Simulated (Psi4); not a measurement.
# MP2/cc-pVDZ (density fitting, density fitting for correlation, sweep point 1) run of BSiN2H5 (SMILES N[SiH]1BN1)

Aim: the vertical electron affinity of BSiN2H5 at MP2/cc-pVDZ (density fitting, density fitting for correlation, sweep point 1), from 2 runs. 

Program for the calculation: Psi4 1.11.

### Step 1. Starting point

BSiN2H5: 9 atoms, total charge 0, spin state singlet. As SMILES, `N[SiH]1BN1`. Geometry: relaxed at PBE0-D4/def2-TZVP. This is one conformer, not always the lowest.

Bond lengths: N1–Si2 1.702 Å, Si2–B3 1.914 Å, Si2–N4 1.755 Å, B3–N4 1.389 Å, N1–H5 1.006 Å, N1–H6 1.005 Å, Si2–H7 1.482 Å, B3–H8 1.190 Å, N4–H9 1.011 Å. Some angles: N1–Si2–B3 127.2°, N1–Si2–N4 121.8°, B3–Si2–N4 44.2°, Si2–B3–N4 61.8°, Si2–N4–B3 74.0°, N1–Si2–H7 105.5°, B3–Si2–H7 127.1°, N4–Si2–H7 113.4°, Si2–N1–H5 122.6°, Si2–N1–H6 123.2°.

### Step 2. A single-point energy at MP2/cc-pVDZ (density fitting, density fitting for correlation, sweep point 1)

Contents of input.in:

```
memory 1.6 GB

molecule system {
  0 1
  N     -1.20526732     3.00107406     0.41233824
  Si     0.48925009     0.33164693     1.00249971
  B     -0.44200694    -3.07231673     0.20824782
  N      1.22926684    -1.83605790    -1.39537377
  H     -0.41819639     4.73055141     0.40232269
  H     -2.95137426     2.98066502    -0.33504844
  H      2.72347329     1.17333095     2.46647054
  H     -1.40085398    -5.10679588     0.21618467
  H      2.14294943    -2.28959217    -3.01014474
  units bohr
  symmetry c1
}

set basis cc-pVDZ
set puream true
set scf_type df
set num_frozen_docc 8

energy_value = energy("mp2")
```

Run with:

```bash
$ psi4 -i input.in -o input.out -n 1
```

input.out:

```text
Psi4 1.11 release

   => Loading Basis Set <=

    Name: CC-PVDZ
    Role: ORBITAL
    Keyword: BASIS

         ---------------------------------------------------------
                                   SCF
                              RHF Reference
                        1 Threads,   1525 MiB Core
         ---------------------------------------------------------

  ==> Geometry <==

    Molecular point group: c1
    Full point group: C1

    Geometry (in Bohr), charge = 0, multiplicity = 1:

       Center              X                  Y                   Z               Mass
    ------------   -----------------  -----------------  -----------------  -----------------
         N           -1.333743613474     3.094533158370     0.185885192609    14.003074004430
         SI           0.360773796526     0.425106028370     0.776046662609    27.976926534650
         B           -0.570483233474    -2.978857631630    -0.018205227391    11.009305360000
         N            1.100790546526    -1.742598801630    -1.621826817391    14.003074004430
         H           -0.546672683474     4.824010508370     0.175869642609     1.007825032230
         H           -3.079850553474     3.074124118370    -0.561501487391     1.007825032230
         H            2.594996996526     1.266790048370     2.240017492609     1.007825032230
         H           -1.529330273474    -5.013336781630    -0.010268377391     1.007825032230
         H            2.014473136526    -2.196133071630    -3.236597787391     1.007825032230

  Running in c1 symmetry.

  Rotational constants: A =      0.54307  B =      0.14094  C =      0.13840 [cm^-1]
  Rotational constants: A =  16280.91107  B =   4225.29415  C =   4148.98770 [MHz]
  Nuclear repulsion =  149.962674471596983

  Charge       = 0
  Multiplicity = 1
  Electrons    = 38
  Nalpha       = 19
  Nbeta        = 19

  ==> Algorithm <==

  SCF Algorithm Type is DF.
  DIIS enabled.
  MOM disabled.
  Fractional occupation disabled.
  Guess Type is SAD.
  Energy threshold   = 1.00e-08
  Density threshold  = 1.00e-08
  Integral threshold = 1.00e-12

  ==> Primary Basis <==

  Basis Set: CC-PVDZ
    Blend: CC-PVDZ
    Number of shells: 41
    Number of basis functions: 85
    Number of Cartesian functions: 89
    Spherical Harmonics?: true
    Max angular momentum: 2

   => Loading Basis Set <=

    Name: (CC-PVDZ AUX)
    Role: JKFIT
    Keyword: DF_BASIS_SCF

  ==> Integral Setup <==

  DFHelper Memory: AOs need 0.026 GiB; user supplied 1.118 GiB.
  SCF_SUBTYPE=INCORE selected. In-core MEM_DF algorithm will be used.
  Using in-core AOs.

  ==> MemDFJK: Density-Fitted J/K Matrices <==

    J tasked:                   Yes
    K tasked:                   Yes
    wK tasked:                   No
    Memory [MiB]:              1144
    Algorithm:                 Core
    Schwarz Cutoff:           1E-12
    Mask sparsity (%):       0.3045
    Fitting Condition:        1E-10

   => Auxiliary Basis Set <=

  Basis Set: (CC-PVDZ AUX)
    Blend: CC-PVDZ-JKFIT
    Number of shells: 153
    Number of basis functions: 437
    Number of Cartesian functions: 498
    Spherical Harmonics?: true
    Max angular momentum: 3

  Minimum eigenvalue in the overlap matrix is 3.0182985770E-03.
  Reciprocal condition number of the overlap matrix is 6.2507617251E-04.
    Using symmetric orthogonalization.

  ==> Pre-Iterations <==

  SCF Guess: Superposition of Atomic Densities via on-the-fly atomic UHF (no occupation information).

   -------------------------
    Irrep   Nso     Nmo
   -------------------------
     A         85      85
   -------------------------
    Total      85      85
   -------------------------

  ==> Iterations <==

                           Total Energy        Delta E     RMS |[F,P]|

   @DF-RHF iter SAD:  -424.69760207745617   -4.24698e+02   0.00000e+00
   @DF-RHF iter   1:  -425.31430477306594   -6.16703e-01   6.18981e-03 DIIS/ADIIS
   @DF-RHF iter   2:  -425.41352591589987   -9.92211e-02   3.40820e-03 DIIS/ADIIS
   @DF-RHF iter   3:  -425.44966918457982   -3.61433e-02   4.88905e-04 DIIS/ADIIS
   @DF-RHF iter   4:  -425.45085194476081   -1.18276e-03   1.69128e-04 DIIS/ADIIS
   @DF-RHF iter   5:  -425.45097652130352   -1.24577e-04   3.65948e-05 DIIS
   @DF-RHF iter   6:  -425.45098376037561   -7.23907e-06   1.13417e-05 DIIS
   @DF-RHF iter   7:  -425.45098489198159   -1.13161e-06   2.74471e-06 DIIS
   @DF-RHF iter   8:  -425.45098500585254   -1.13871e-07   9.55529e-07 DIIS
   @DF-RHF iter   9:  -425.45098501997626   -1.41237e-08   3.07540e-07 DIIS
   @DF-RHF iter  10:  -425.45098502130816   -1.33190e-09   6.95875e-08 DIIS
   @DF-RHF iter  11:  -425.45098502137165   -6.34941e-11   1.85972e-08 DIIS
   @DF-RHF iter  12:  -425.45098502137540   -3.75167e-12   4.78265e-09 DIIS
  Energy and wave function converged.

  ==> Post-Iterations <==

    Orbital Energies [Eh]
    ---------------------

    Doubly Occupied:

       1A    -68.791164     2A    -15.545217     3A    -15.537461
       4A     -7.595791     5A     -6.135296     6A     -4.243110
       7A     -4.241548     8A     -4.240947     9A     -1.154818
      10A     -1.127327    11A     -0.760216    12A     -0.672255
      13A     -0.652740    14A     -0.594297    15A     -0.527790
      16A     -0.484338    17A     -0.422806    18A     -0.412929
      19A     -0.337488

    Virtual:

      20A      0.138759    21A      0.179104    22A      0.190321
      23A      0.203623    24A      0.244582    25A      0.258386
      26A      0.271817    27A      0.298995    28A      0.313526
      29A      0.320198    30A      0.417147    31A      0.422716
      32A      0.478470    33A      0.511783    34A      0.543322
      35A      0.601328    36A      0.632402    37A      0.659278
      38A      0.693110    39A      0.707227    40A      0.752518
      41A      0.785385    42A      0.833221    43A      0.889602
      44A      0.904221    45A      0.965966    46A      0.983461
      47A      1.021471    48A      1.057083    49A      1.069336
      50A      1.084008    51A      1.110332    52A      1.131028
      53A      1.224856    54A      1.284294    55A      1.345728
      56A      1.425967    57A      1.438576    58A      1.460322
      59A      1.564377    60A      1.630283    61A      1.744710
      62A      1.779607    63A      1.822510    64A      1.838492
      65A      1.847107    66A      1.904828    67A      2.000454
      68A      2.009739    69A      2.062019    70A      2.171494
      71A      2.281661    72A      2.331450    73A      2.368908
      74A      2.393289    75A      2.428254    76A      2.518154
      77A      2.576317    78A      2.617118    79A      2.636402
      80A      2.779664    81A      2.821194    82A      2.942988
      83A      3.162253    84A      3.312029    85A      3.380613

    Final Occupation by Irrep:
              A
    DOCC [    19 ]
    NA   [    19 ]
    NB   [    19 ]

  @DF-RHF Final Energy:  -425.45098502137540

   => Energetics <=

    Nuclear Repulsion Energy =            149.9626744715969835
    One-Electron Energy =                -883.8722466431377143
    Two-Electron Energy =                 308.4585871501653287
    Total Energy =                       -425.4509850213754021

Computation Completed

Properties will be evaluated at   0.000000,   0.000000,   0.000000 [a0]

Properties computed using the SCF density matrix

 Multipole Moments:

 ------------------------------------------------------------------------------------
     Multipole            Electronic (a.u.)      Nuclear  (a.u.)        Total (a.u.)
 ------------------------------------------------------------------------------------

 L = 1.  Multiply by 2.5417464519 to convert [e a0] to [Debye]
 Dipole X            :          0.0118941            0.0213621            0.0332562
 Dipole Y            :         -1.9261879            2.4761916            0.5500037
 Dipole Z            :          0.1287534           -0.6704448           -0.5416913
 Magnitude           :                                                    0.7726833

 ------------------------------------------------------------------------------------

	total time  =          4 seconds =       0.07 minutes

  //>>>>>>>>>>>>>>>>>>>>>>>>>>>>>>>>>>>//
  //               DFMP2               //
  //<<<<<<<<<<<<<<<<<<<<<<<<<<<<<<<<<<<//

   => Loading Basis Set <=

    Name: (CC-PVDZ AUX)
    Role: RIFIT
    Keyword: DF_BASIS_MP2

	 --------------------------------------------------------
	                          DF-MP2
	      2nd-Order Density-Fitted Moller-Plesset Theory
	              RMP2 Wavefunction,   1 Threads

	 --------------------------------------------------------

   => Auxiliary Basis Set <=

  Basis Set: (CC-PVDZ AUX)
    Blend: CC-PVDZ-RI
    Number of shells: 108
    Number of basis functions: 314
    Number of Cartesian functions: 363
    Spherical Harmonics?: true
    Max angular momentum: 3

	 --------------------------------------------------------
	                 NBF =    85, NAUX =   314
	 --------------------------------------------------------
	   CLASS    FOCC     OCC    AOCC    AVIR     VIR    FVIR
	   PAIRS       8      19      11      66      66       0
	 --------------------------------------------------------

	-----------------------------------------------------------
	 ==================> DF-MP2 Energies <====================
	-----------------------------------------------------------
	 Reference Energy          =    -425.4509850213754021 [Eh]
	 Singles Energy            =      -0.0000000000000000 [Eh]
	 Same-Spin Energy          =      -0.1243938275408740 [Eh]
	 Opposite-Spin Energy      =      -0.3905408084488595 [Eh]
	 Correlation Energy        =      -0.5149346359897335 [Eh]
	 Total Energy              =    -425.9659196573651343 [Eh]
	-----------------------------------------------------------
	 ================> DF-SCS-MP2 Energies <==================
	-----------------------------------------------------------
	 SCS Same-Spin Scale       =       0.3333333333333333 [-]
	 SCS Opposite-Spin Scale   =       1.2000000000000000 [-]
	 SCS Same-Spin Energy      =      -0.0414646091802913 [Eh]
	 SCS Opposite-Spin Energy  =      -0.4686489701386313 [Eh]
	 SCS Correlation Energy    =      -0.5101135793189226 [Eh]
	 SCS Total Energy          =    -425.9610986006942994 [Eh]
	-----------------------------------------------------------

	total time  =          0 seconds =       0.00 minutes

    Psi4 run time: 0:00:04.30
```

It took 7.5 s on 1 thread of Intel Xeon at 2.50GHz (Skylake/Cascade Lake), shared host; peak memory 0.28 GiB.

[end of part 1 of 2]
